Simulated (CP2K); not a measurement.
**MNDO run of BSiNH5Cl (SMILES B[SiH](N)Cl)**

Aim: the energy difference between two shapes of BSiNH5Cl at MNDO, from 2 runs. 

The results are computed with CP2K 2026.2.

### 1 The structure to begin with

The species is BSiNH5Cl (9 atoms), meant as a singlet with charge 0. As SMILES, `B[SiH](N)Cl`. The coordinates come from a GFN2-xTB relaxation. This is one conformer, not always the lowest.

Bond lengths: B1–Si2 1.953 Å, Si2–N3 1.725 Å, Si2–Cl4 2.083 Å, B1–H5 1.169 Å, B1–H6 1.169 Å, Si2–H7 1.468 Å, N3–H8 1.008 Å, N3–H9 1.007 Å. Some angles: B1–Si2–N3 112.1°, B1–Si2–Cl4 105.7°, N3–Si2–Cl4 111.6°, B1–Si2–H7 122.5°, N3–Si2–H7 101.8°, Cl4–Si2–H7 102.8°, Si2–B1–H5 121.0°, Si2–B1–H6 122.1°, Si2–N3–H8 120.5°, Si2–N3–H9 120.3°.

### 2 The energy at MNDO

Contents of molecule.pdb:

```
HETATM    1 B    MOL A   1      -0.646   1.395  -0.618  1.00  0.00           B
HETATM    2 Si   MOL A   1       0.355  -0.265  -0.380  1.00  0.00          SI
HETATM    3 N    MOL A   1       0.481  -0.714   1.281  1.00  0.00           N
HETATM    4 Cl   MOL A   1      -0.667  -1.703  -1.487  1.00  0.00          CL
HETATM    5 H    MOL A   1      -0.457   2.085  -1.542  1.00  0.00           H
HETATM    6 H    MOL A   1      -1.482   1.729   0.127  1.00  0.00           H
HETATM    7 H    MOL A   1       1.740  -0.424  -0.840  1.00  0.00           H
HETATM    8 H    MOL A   1       0.962  -1.559   1.547  1.00  0.00           H
HETATM    9 H    MOL A   1      -0.285  -0.545   1.913  1.00  0.00           H
END
```

Contents of qs.inp:

```
&GLOBAL
   PROJECT_NAME qs
   RUN_TYPE ENERGY
   PRINT_LEVEL MEDIUM
&END GLOBAL

&FORCE_EVAL
   METHOD Quickstep
   &DFT
      &QS
         METHOD MNDO
         EPS_DEFAULT 1.0E-10
         &SE
            &COULOMB
               CUTOFF [angstrom] 50
               RC_RANGE [angstrom] 0
            &END COULOMB
            &EXCHANGE
               CUTOFF [angstrom] 50
               RC_RANGE [angstrom] 0
            &END EXCHANGE
         &END SE
      &END QS
      &POISSON
         PERIODIC NONE
         POISSON_SOLVER ANALYTIC
      &END POISSON
      &SCF
         SCF_GUESS ATOMIC
         EPS_SCF 1.0E-06
         MAX_SCF 30
         &OT
            MINIMIZER DIIS
            PRECONDITIONER FULL_SINGLE_INVERSE
         &END OT
         &OUTER_SCF
            EPS_SCF 1.0E-06
            MAX_SCF 5
         &END OUTER_SCF
      &END SCF
      &PRINT
         &MOMENTS
            PERIODIC F
            REFERENCE COM
            MAX_MOMENT 1
         &END MOMENTS
         &MO_CUBES
            NLUMO 3
            NHOMO -1
            WRITE_CUBE F
         &END MO_CUBES
         &HIRSHFELD OFF
         &END HIRSHFELD
      &END PRINT
   &END DFT
   &SUBSYS
      &CELL
         ABC 11.2 11.8 11.5
         PERIODIC NONE
      &END CELL
      &TOPOLOGY
         COORD_FILE_NAME molecule.pdb
         COORD_FILE_FORMAT PDB
         CONN_FILE_FORMAT OFF
         &CENTER_COORDINATES
         &END CENTER_COORDINATES
      &END TOPOLOGY
   &END SUBSYS
&END FORCE_EVAL
```

Launch:

```bash
$ OMP_NUM_THREADS=1 cp2k.psmp -i qs.inp -o qs.out
```

The log of the run, shortened:

```text
CP2K| version string:                                       CP2K version 2026.2
[...]
 GLOBAL| Method name                                                        CP2K
[...]
 GLOBAL| Run type                                                         ENERGY
[...]
                             - Atoms:                                          9
[...]
                             - Spherical basis functions:                     21
[...]
 Number of electrons:                                                         24
[...]
     1 OT DIIS     0.80E-01    0.0     0.34443162       -24.8661341577 -2.49E+01
[...]
    18 OT DIIS     0.80E-01    0.0     0.00000077       -29.1141809430 -4.61E-11
  *** SCF run converged in    18 steps ***
  Core-core repulsion energy [eV]:                           1251.63674703479865
  Core Hamiltonian energy [eV]:                             -1281.76779425054065
  Two-electron integral energy [eV]:                        -1524.21221218464348
  Electronic energy [eV]:                                   -2043.87390034286227
  Total energy [eV]:                                         -792.23715330806374
  Atomic reference energy [eV]:                               790.40941393864125
  Heat of formation [kcal/mol]:                               -42.14867449224207
[...]
 SE_DIPOLE| Moment [Debye]         -0.87789100      -1.60674086      -1.78740999
 SE_DIPOLE| Derivative [a.u.]       0.00000000       0.00000000       0.00000000
 *** WARNING in qs_scf_post_se.F:140 :: Printing of MO cube files not ***
 *** implemented for Semi-Empirical method.                           ***
 ENERGY| Total FORCE_EVAL ( QS ) energy [hartree]            -29.114180942957905
[...]
```

It took 0.63 s on 1 thread of Arm Neoverse V1, shared host.

### 3 The distorted shape at the same level

Contents of molecule.pdb:

```
HETATM    1 B    MOL A   1      -0.649   1.400  -0.654  1.00  0.00           B
HETATM    2 Si   MOL A   1       0.369  -0.231  -0.356  1.00  0.00          SI
HETATM    3 N    MOL A   1       0.449  -0.734   1.278  1.00  0.00           N
HETATM    4 Cl   MOL A   1      -0.687  -1.687  -1.490  1.00  0.00          CL
HETATM    5 H    MOL A   1      -0.415   2.046  -1.521  1.00  0.00           H
HETATM    6 H    MOL A   1      -1.466   1.727   0.119  1.00  0.00           H
HETATM    7 H    MOL A   1       1.766  -0.444  -0.811  1.00  0.00           H
HETATM    8 H    MOL A   1       0.933  -1.577   1.580  1.00  0.00           H
HETATM    9 H    MOL A   1      -0.286  -0.569   1.927  1.00  0.00           H
END
```

Contents of run.inp:

```
&GLOBAL
  PROJECT run
  RUN_TYPE ENERGY
  PRINT_LEVEL MEDIUM
&END GLOBAL

&FORCE_EVAL
  METHOD QS
  &DFT
    &QS
      METHOD MNDO
      EPS_DEFAULT 1.0E-10
      &SE
        &COULOMB
          CUTOFF [angstrom] 50
          RC_RANGE [angstrom] 0
        &END COULOMB
        &EXCHANGE
          CUTOFF [angstrom] 50
          RC_RANGE [angstrom] 0
        &END EXCHANGE
      &END SE
    &END QS
    &POISSON
      PERIODIC NONE
      POISSON_SOLVER ANALYTIC
    &END POISSON
    &SCF
      SCF_GUESS ATOMIC
      EPS_SCF 1.0E-06
      MAX_SCF 30
      &OT
        MINIMIZER DIIS
        PRECONDITIONER FULL_SINGLE_INVERSE
      &END OT
      &OUTER_SCF
        EPS_SCF 1.0E-06
        MAX_SCF 5
      &END OUTER_SCF
    &END SCF
    &PRINT
      &MOMENTS
        PERIODIC F
        REFERENCE COM
        MAX_MOMENT 1
      &END MOMENTS
      &MO_CUBES
        NLUMO 3
        NHOMO -1
        WRITE_CUBE F
      &END MO_CUBES
      &HIRSHFELD OFF
      &END HIRSHFELD
    &END PRINT
  &END DFT
  &SUBSYS
    &CELL
      ABC 11.2 11.7 11.4
      PERIODIC NONE
    &END CELL
    &TOPOLOGY
      COORD_FILE_NAME molecule.pdb
      COORD_FILE_FORMAT PDB
      CONN_FILE_FORMAT OFF
      &CENTER_COORDINATES
      &END CENTER_COORDINATES
    &END TOPOLOGY
  &END SUBSYS
&END FORCE_EVAL
```

Launch:

```bash
$ OMP_NUM_THREADS=1 cp2k.psmp -i run.inp > run.out 2>&1
```

The log of the run, shortened:

```text
CP2K| version string:                                       CP2K version 2026.2
[...]
 GLOBAL| Method name                                                        CP2K
[...]
 GLOBAL| Run type                                                         ENERGY
[...]
                             - Atoms:                                          9
[...]
                             - Spherical basis functions:                     21
[...]
 Number of electrons:                                                         24
[...]
     1 OT DIIS     0.80E-01    0.0     0.34287513       -24.8577834565 -2.49E+01
[...]
    20 OT DIIS     0.80E-01    0.0     0.00000074       -29.1114215420 -5.38E-11
  *** SCF run converged in    20 steps ***
  Core-core repulsion energy [eV]:                           1251.82725066643616
  Core Hamiltonian energy [eV]:                             -1283.69468264829925
  Two-electron integral energy [eV]:                        -1520.58926841640732
  Electronic energy [eV]:                                   -2043.98931685650291
  Total energy [eV]:                                         -792.16206619006675
  Atomic reference energy [eV]:                               790.40941393864125
  Heat of formation [kcal/mol]:                               -40.41712427892418
[...]
 SE_DIPOLE| Moment [Debye]         -1.09700027      -2.11861742      -2.02462255
 SE_DIPOLE| Derivative [a.u.]       0.00000000       0.00000000       0.00000000
 *** WARNING in qs_scf_post_se.F:140 :: Printing of MO cube files not ***
 *** implemented for Semi-Empirical method.                           ***
 ENERGY| Total FORCE_EVAL ( QS ) energy [hartree]            -29.111421542025091
[...]
```

Wall time 0.68 s (1 thread of Arm Neoverse V1, shared host).

### 4 Results

At MNDO:

| quantity | value |
| --- | --- |
| first shape: total energy | -29.11418 Eh |
| first shape: dipole moment | 2.56 D |
| first shape: heat of formation | -42.1 kcal/mol |
| distorted shape: total energy | -29.11142 Eh |
| distorted shape: dipole moment | 3.13 D |
| distorted shape: heat of formation | -40.4 kcal/mol |
| energy change with the atoms displaced | 0.075 eV |

**Reading.** With the atoms displaced the energy rises by 0.08 eV (7.2 kJ/mol). The first shape isn't relaxed at this level, so the change isn't measured from a minimum.
